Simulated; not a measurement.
# EuV: from a guess to a relaxed structure

The task: take a trial cell of EuV to zero force and stress.

Method: DFT PBE, scalar-relativistic, plane waves, PAW.

## Step 1: Starting point

It takes space group Fm-3m (No. 225, cubic). The conventional cell has a = 5.805 Å, b = 5.805 Å, c = 5.805 Å, α = 90.00°, β = 90.00°, γ = 90.00°. Around Eu (site symmetry m-3m) lie 6 V at 2.90 Å. V (site symmetry m-3m) has 6 Eu at 2.90 Å in its first shell of neighbours.

Structure file:

```xyz
2
Lattice="0.0000 2.9026 2.9026 2.9026 0.0000 2.9026 2.9026 2.9026 0.0000" Properties=species:S:1:pos:R:3 pbc="T T T"
Eu    0.0000    0.0000    0.0000
V     2.9026    2.9026    2.9026
```

The cell is invented: species swapped into a database cell of PrBi (Fm-3m, No. 225), with Eu on the Pr sites and V on the Bi sites. Its size is a rough estimate.

## Step 2: Probe: one point on a coarse mesh

File input.yaml:

```yaml
crystal:
  lattice:
    - [0.0, 2.90256568, 2.90256568]
    - [2.90256568, 0.0, 2.90256568]
    - [2.90256568, 2.90256568, 0.0]
  atoms:
    - { symbol: Eu, position: [0.0, 0.0, 0.0], spin: 7.0 }
    - { symbol: V, position: [0.5, 0.5, 0.5], spin: 2.0 }
basis:
  ecutwfc: 420
kpoints:
  mp_grid: { grid: [6, 6, 6] }
hamiltonian:
  xc: pbe
scf:
  occupations: { method: gaussian, width: 0.1 }
  lower_state_search: "off"
output:
  forces: true
  stress: true
  eigenvalues: true
  populations: true
magnetization:
  spin_polarized: true
```

Command:

```bash
$ dft run input.yaml --threads 1 --pin off --max-ram 2560MiB --backend cpu --events-out ev --progress --plain --runs-dir out
```

Log:

```text
Warning: RAYON_NUM_THREADS=1 ignored (pool sized by the plan → 1); use --threads N
Eu: projections on atomic orbitals take those of the free atom [Kr 4d10] 4f7 5s2 5p6 5d0 6s2, of charge +0.00 (hamiltonian.pseudopotentials.projection_atoms); the dataset's partial waves leave at most 1.0e-3 of an orbital's norm unspanned inside its sphere
Engine: dft, aarch64-unknown-linux-gnu
Pseudopotentials: kind: paw
Pseudopotential: Eu, paw, valence charge 17, recommended cutoff 420 eV (normal), Eu.paw
Pseudopotential: V, paw, valence charge 13, recommended cutoff 420 eV (normal), V.paw
Functional definition: PBE
  parameter kappa = 0.804
  parameter beta = 0.06672455060314922
  exchange = pbe_x(kappa = kappa, mu = beta*pi^2/3)
  correlation = pbe_c(beta = beta)
Crystal: 2 atoms, lattice volume = 48.908 Å³
Basis set: ecut = 420 eV, 941 PW (Γ), exchange–correlation on 60×60×60 points (8 copies of the dense FFT grid, shifted against one another)
Bands: 24, of which v1, the nominal top of the filled ones, is band 15 counted from 1 (14 counted from 0)
Symmetry: 48 space group operations
Space group: Fm-3m (ITA 225), of the structure as read, at distance tolerance 3.7e-5 Å
Magnetic group: BNS 225.116 (UNI 1618), of the structure as read, at distance tolerance 3.7e-5 Å
k-points: 16 of 216
Non-local potential: Eu, projectors of the file, l = 0: 3, l = 1: 2, l = 2: 2, l = 3: 3
Non-local potential: V, projectors of the file, l = 0: 3, l = 1: 2, l = 2: 3, l = 3: 1
PAW form: soft (Blöchl's): semilocal exchange-correlation on the pseudo side does not see the compensation charge
PAW one-centre angular grid: Eu, 590 points (default); XC on 64 Gauss nodes
PAW one-centre angular grid: V, 590 points (default); XC on 64 Gauss nodes
Initial density: superposition of atomic densities (chi_scale 0.1, normalization cell)
Starting moments: Σ|m| = 9 μB on 2 of 2 sites
Initial wavefunctions: pseudopotential atomic-orbital guess
Functional: x = pbe(κ = 0.804, μ = 0.2195149727645171), c = pbe(β = 0.06672455060314922)
iter 1 solved again at ethr=8.32e-4 eV; its pass at ethr=3.10e-3 eV (dr2=2.50e-1 eV) is discarded
SCF iter   1: F=—  HF=-11673.579652 eV  |F-HF|=—  |Δ(HF+E_count)|=         —  Δρ=2.38e-1 (↑2.38e-1 ↓2.21e-1)  dr2=2.49e-1  dr2_m=2.35e1  M=10.056 μB ∫|m|=10.056 μB  β_m=1.00  ethr=8.32e-4  ⟨swp⟩=1.0  Hψ=3718  notcnv=0
preconditioner: auto → Kerker (q_TF=auto, 2.515 Å⁻¹)  [metal: Δε(μ)=0.034 eV  Ē_g=8.433 eV  σ=0.100 eV  W_gap=0.19  n_scr=14 (ndim 8)  ℏωp=23.7 eV  f_vac=0.000  D(μ)=4.49/eV (n_scr^D=58)]
spin=Collinear: Kerker preconditioning applied to the charge; magnetization (m = ρ↑ − ρ↓) channel mixes plain (no charge-response kernel on spin).
SCF iter   2: F=—  HF=-11667.703140 eV  |F-HF|=—  |Δ(HF+E_count)|=    5.88e0  Δρ=2.48e-2 (↑2.48e-2 ↓2.16e-2)  dr2=1.48e-1  dr2_m=2.11e-1  M=10.092 μB ∫|m|=10.095 μB  β_m=1.00  ethr=8.31e-4  ⟨swp⟩=3.4  Hψ=1940  notcnv=0
SCF iter   3: F=—  HF=-11670.813567 eV  |F-HF|=—  |Δ(HF+E_count)|=    3.11e0  Δρ=1.85e-2 (↑1.85e-2 ↓3.33e-3)  dr2=1.65e-1  dr2_m=3.03e-2  M=10.098 μB ∫|m|=10.110 μB  β_m=0.30  ethr=4.94e-4  ⟨swp⟩=2.8  Hψ=1509  notcnv=0  defer=18
SCF iter   4: F=—  HF=-11673.715659 eV  |F-HF|=—  |Δ(HF+E_count)|=    2.90e0  Δρ=1.33e-2 (↑1.33e-2 ↓6.17e-3)  dr2=2.42e-2  dr2_m=3.93e-2  M=10.004 μB ∫|m|=10.016 μB  β_m=0.30  ethr=4.94e-4  ⟨swp⟩=2.7  Hψ=1722  notcnv=0  defer=24
SCF iter   5: F=—  HF=-11675.065686 eV  |F-HF|=—  |Δ(HF+E_count)|=    1.35e0  Δρ=1.83e-2 (↑1.83e-2 ↓7.46e-3)  dr2=2.38e-1  dr2_m=2.24e-2  M=10.089 μB ∫|m|=10.105 μB  β_m=1.00  ethr=8.06e-5  ⟨swp⟩=2.2  Hψ=1484  notcnv=0  defer=27
SCF iter   6: F=—  HF=-11675.735625 eV  |F-HF|=—  |Δ(HF+E_count)|=   6.70e-1  Δρ=2.24e-2 (↑2.24e-2 ↓3.48e-3)  dr2=1.63e-1  dr2_m=6.99e-2  M=9.926 μB ∫|m|=9.946 μB  β_m=0.30  ethr=8.06e-5  ⟨swp⟩=2.7  Hψ=1706  notcnv=0  defer=28
SCF iter   7: F=—  HF=-11676.023257 eV  |F-HF|=—  |Δ(HF+E_count)|=   2.88e-1  Δρ=4.99e-3 (↑4.99e-3 ↓2.31e-3)  dr2=2.22e-2  dr2_m=2.04e-3  M=10.031 μB ∫|m|=10.051 μB  β_m=1.00  ethr=8.06e-5  ⟨swp⟩=2.1  Hψ=1404  notcnv=0  defer=32
SCF iter   8: F=—  HF=-11676.176166 eV  |F-HF|=—  |Δ(HF+E_count)|=   1.53e-1  Δρ=5.96e-3 (↑5.96e-3 ↓1.87e-3)  dr2=2.62e-2  dr2_m=2.64e-3  M=10.042 μB ∫|m|=10.062 μB  β_m=1.00  ethr=7.40e-5  ⟨swp⟩=2.0  Hψ=1317  notcnv=0  defer=30
SCF iter   9: F=—  HF=-11676.243740 eV  |F-HF|=—  |Δ(HF+E_count)|=   6.76e-2  Δρ=1.29e-3 (↑1.29e-3 ↓1.28e-3)  dr2=1.64e-3  dr2_m=3.10e-4  M=10.030 μB ∫|m|=10.051 μB  β_m=0.30  ethr=7.40e-5  ⟨swp⟩=2.2  Hψ=1177  notcnv=0  defer=30
SCF iter  10: F=—  HF=-11676.271395 eV  |F-HF|=—  |Δ(HF+E_count)|=   2.77e-2  Δρ=1.11e-3 (↑9.33e-4 ↓1.11e-3)  dr2=4.34e-5  dr2_m=4.54e-4  M=10.026 μB ∫|m|=10.047 μB  β_m=0.30  ethr=5.46e-6  ⟨swp⟩=2.0  Hψ=1195  notcnv=0  defer=30
Mixer restart at iter 10: flushing history
spin-set hold released at iteration 10 (site moments contracting): the magnetisation degrees of freedom join the quasi-Newton model from the next iteration; the mixer history was flushed
SCF iter  11: F=—  HF=-11676.284020 eV  |F-HF|=—  |Δ(HF+E_count)|=   1.26e-2  Δρ=1.38e-3 (↑1.38e-3 ↓9.33e-4)  dr2=1.79e-4  dr2_m=5.87e-4  M=10.025 μB ∫|m|=10.047 μB  β_m=0.59  ethr=1.45e-7  ⟨swp⟩=2.5  Hψ=1459  notcnv=0  defer=30
SCF iter  12: F=—  HF=-11676.298281 eV  |F-HF|=—  |Δ(HF+E_count)|=   1.43e-2  Δρ=5.95e-3 (↑5.95e-3 ↓6.22e-4)  dr2=2.20e-2  dr2_m=3.44e-3  M=10.039 μB ∫|m|=10.060 μB  β_m=0.38  ethr=1.45e-7  ⟨swp⟩=3.0  Hψ=1743  notcnv=0  defer=30  recentre
SCF iter  13: F=—  HF=-11676.296975 eV  |F-HF|=—  |Δ(HF+E_count)|=   1.31e-3  Δρ=1.44e-3 (↑1.44e-3 ↓3.20e-4)  dr2=7.63e-4  dr2_m=3.35e-4  M=10.027 μB ∫|m|=10.050 μB  β_m=0.59  ethr=1.45e-7  ⟨swp⟩=2.8  Hψ=1618  notcnv=0  defer=30
SCF iter  14: F=—  HF=-11676.296996 eV  |F-HF|=—  |Δ(HF+E_count)|=   2.07e-5  Δρ=1.08e-3 (↑1.08e-3 ↓1.08e-4)  dr2=5.03e-4  dr2_m=1.54e-4  M=10.028 μB ∫|m|=10.050 μB  β_m=0.66  ethr=1.45e-7  ⟨swp⟩=2.1  Hψ=1099  notcnv=0  defer=30
SCF iter  15: F=—  HF=-11676.296968 eV  |F-HF|=—  |Δ(HF+E_count)|=   2.78e-5  Δρ=2.11e-4 (↑2.11e-4 ↓3.82e-5)  dr2=2.10e-5  dr2_m=5.56e-6  M=10.031 μB ∫|m|=10.053 μB  β_m=0.50  ethr=1.45e-7  ⟨swp⟩=2.0  Hψ=1107  notcnv=0  defer=30
SCF iter  16: F=—  HF=-11676.296967 eV  |F-HF|=—  |Δ(HF+E_count)|=   1.70e-6  Δρ=6.17e-5 (↑6.17e-5 ↓2.91e-5)  dr2=1.34e-6  dr2_m=6.18e-7  M=10.031 μB ∫|m|=10.053 μB  β_m=0.75  ethr=7.01e-8  ⟨swp⟩=2.0  Hψ=894  notcnv=0  defer=30
SCF iter  17: F=—  HF=-11676.296967 eV  |F-HF|=—  |Δ(HF+E_count)|=   4.16e-7  Δρ=3.09e-5 (↑3.09e-5 ↓8.54e-6)  dr2=3.89e-7  dr2_m=1.62e-7  M=10.031 μB ∫|m|=10.053 μB  β_m=0.87  ethr=4.47e-9  ⟨swp⟩=2.2  Hψ=978  notcnv=0  defer=30
SCF iter  18: F=—  HF=-11676.296967 eV  |F-HF|=—  |Δ(HF+E_count)|=   3.71e-8  Δρ=2.68e-5 (↑2.68e-5 ↓1.13e-6)  dr2=4.05e-7  dr2_m=8.04e-8  M=10.031 μB ∫|m|=10.053 μB  β_m=0.94  ethr=1.30e-9  ⟨swp⟩=1.8  Hψ=834  notcnv=0  defer=30
SCF iter  19: F=-11676.296967 eV  HF=-11676.296967 eV  |F-HF|=4.78e-9  |Δ(HF+E_count)|=   1.34e-8  Δρ=2.73e-6 (↑2.73e-6 ↓8.54e-7)  dr2=4.79e-9  dr2_m=1.01e-9  M=10.031 μB ∫|m|=10.053 μB  ethr=3.33e-10  ⟨swp⟩=5.6  Hψ=2775  notcnv=0
SCF 1 converged in 19 iterations: F = -11676.296967 eV  dr2 = 4.79e-9
SCF converged after 19 iterations
Magnetization: 10.0311 μB (20.0156 up, 9.9844 down)
Absolute magnetization: 10.0535 μB (∫|ρ↑−ρ↓|, with the PAW one-centre terms)
Spin contamination: 0.0294 ħ² per cell (⟨S²⟩ above its minimum at these occupations)
Per-site moments (μB) at R_I (Å): [(6.738388594424826, 1.197308343), (2.5689954954424796, 1.197308343)]
Free energy (F): -11676.296967 eV
Harris-Foulkes:  -11676.296967 eV  (|F-HF|=4.78e-9)
Internal energy: -11676.274212 eV  (E = F + TS)
E sigma→0 (E₀):  -11676.285589 eV
Entropy (-TS):   -0.022755 eV (-11.378 meV/atom)
Fermi energy:    12.428353 eV
--- Per-component energies (eV) ---
  E_band       = -186.725888
  E_kinetic    = 696.768953
  E_local      = -3050.155113  (includes V_loc(G=0)·N_el)
  E_nonlocal   = 418.219967
  E_hartree    = 1266.963309
  E_xc         = -310.422198
  E_vxc        = -371.716786  (∫ρ·V_xc dr)
  E_paw        = -7495.904524  (= ΣΔE_a)
  E_vpaw       = -413.770500  (= ΣTr[D̂ρ^β])
  E_aug_tail   = 0.000256  (compensation charges beyond the density's cutoff)
  E_ewald      = -3201.744862
  E_smearing   = -0.022755  (= −TS)
  E_closure    = -0.000000  (closes the sum)
  Σ components = -11676.296967   (vs F -11676.296967, Δ=0.00e0)
--- Forces (eV/Å), atoms counted from 1 ---
  atom   1  Eu    -0.00000000     0.00000000    -0.00000000
  atom   2  V      0.00000000     0.00000000     0.00000000
  max |Σ_I F_I| component: 6.14e-29 eV/Å
--- Stress (GPa, compression-positive) ---
        5.737696       0.000000       0.000000
       -0.000000       5.737696      -0.000000
       -0.000000      -0.000000       5.737696
  P = ⅓ Tr σ = 5.7377 GPa (57.377 kbar)
--- Band table (eV; the first three rows and the last of 32) ---
  k-point 0 ↑: bands = ["-52.3659", "-28.7924", "-26.2776", "-26.2776", "-26.2776", "-7.4321", "-7.4321", "-7.4321", "7.2125", "10.4312", "10.4312", "10.7971", "10.7971", "10.7971", "11.7012", "11.7012", "11.7012", "11.7192", "11.8826", "11.8826", "11.8826", "16.5505", "16.5505", "16.5505"]
  k-point 1 ↑: bands = ["-52.3657", "-28.7930", "-26.2778", "-26.2778", "-26.2734", "-7.5174", "-7.4514", "-7.4514", "7.7580", "10.6490", "10.6490", "10.7337", "10.9688", "10.9688", "11.6883", "11.7354", "11.7354", "11.7942", "11.8839", "11.9521", "11.9521", "15.6638", "16.1339", "16.1339"]
  k-point 2 ↑: bands = ["-52.3654", "-28.7941", "-26.2781", "-26.2781", "-26.2651", "-7.6819", "-7.4897", "-7.4897", "9.1288", "10.7362", "11.1256", "11.1256", "11.2614", "11.2614", "11.6282", "11.8784", "11.8867", "11.9580", "11.9580", "12.2246", "12.2246", "14.2053", "14.5412", "14.5412"]
  k-point 15 ↓: bands = ["-50.0276", "-25.7183", "-23.9611", "-23.9577", "-23.9452", "-5.3700", "-5.2628", "-5.2399", "11.2779", "12.0887", "12.6529", "13.4831", "13.8891", "14.4051", "15.1175", "15.5554", "15.8414", "16.4254", "16.4409", "16.4998", "16.5285", "16.5988", "16.8382", "17.1149"]
--- Löwdin populations: 2 sites ---
  site symbol       q [e]    m [muB]
     0     Eu     17.5341     7.1850
     1      V     12.3984     2.8233
  spilling = 0.002249 (of n_electrons = 30.000000)
```

Run time: 8.2 s. Hardware: 1 thread of Arm Neoverse N1, shared host; peak memory 0.33 GiB.

Site by site:

```
atom  moment in the atom's sphere (μB)  Löwdin electrons
 Eu1                              6.74             17.53
  V2                              2.57             12.40
```

From the probe: pressure 5.7 GPa, largest force 0.00 eV/Å, gap on this mesh none (metal). A guess like this is first relaxed loosely on the coarse mesh.

[end of part 1 of 3]
